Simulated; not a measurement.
# SnPbS2: the cost of one run

Program: an electronic-structure code. Level of theory: DFT PBE, scalar-relativistic, plane waves, PAW. These are calculated values, not measurements.

**1. The system as given**

Symmetry: P4/mmm, No. 123, tetragonal system. Conventional cell: a = 4.220 Å, b = 4.220 Å, c = 5.968 Å, α = 90.00°, β = 90.00°, γ = 90.00°. Sn (site symmetry 4/mmm) has 6 S at 2.98 Å as nearest neighbours. Pb (site symmetry 4/mmm) has 6 S at 2.98 Å as nearest neighbours. Around S (site symmetry 4/mmm) lie 4 Sn at 2.98 Å and 2 Pb at 2.98 Å. S (site symmetry 4/mmm) has 4 Pb at 2.98 Å and 2 Sn at 2.98 Å as nearest neighbours.

Structure file:

```
CELL_PARAMETERS angstrom
4.21999 0.00000 0.00000
0.00000 4.21999 0.00000
0.00000 0.00000 5.96796
ATOMIC_POSITIONS crystal
Sn 0.50000 0.50000 0.50000
Pb 0.00000 0.00000 0.00000
S 0.00000 0.00000 0.50000
S 0.50000 0.50000 0.00000
```

The start is an ordering of an alloy on its end members' structure types: elements ordered on the sites of the PbS type, Pb/Sn on Pb (P4/mmm, No. 123).

**2. Probe: one point on a coarse mesh**

Input file input.yaml:

```yaml
crystal:
  lattice:
    - [4.21998821, 0.0, 0.0]
    - [0.0, 4.21998821, 0.0]
    - [0.0, 0.0, 5.96796456]
  atoms:
    - { symbol: Sn, position: [0.5, 0.5, 0.5] }
    - { symbol: Pb, position: [0.0, 0.0, 0.0] }
    - { symbol: S, position: [0.0, 0.0, 0.5] }
    - { symbol: S, position: [0.5, 0.5, 0.0] }
basis:
  ecutwfc: 420
kpoints:
  mp_grid: { grid: [4, 4, 4] }
hamiltonian:
  xc: pbe
scf:
  occupations: { method: gaussian, width: 0.1 }
  lower_state_search: "off"
output:
  forces: true
  stress: true
  eigenvalues: true
```

On the command line:

```
dft run input.yaml --threads 1 --pin off --max-ram 2560MiB --backend cpu --events-out ev --progress --plain --runs-dir out
```

**Question.** How long does this run take on 1 thread of Intel Xeon Platinum 8259CL at 2.50GHz (Skylake/Cascade Lake), shared host, and how much memory does it need?

About 3 s, with a peak of 0.43 GiB.
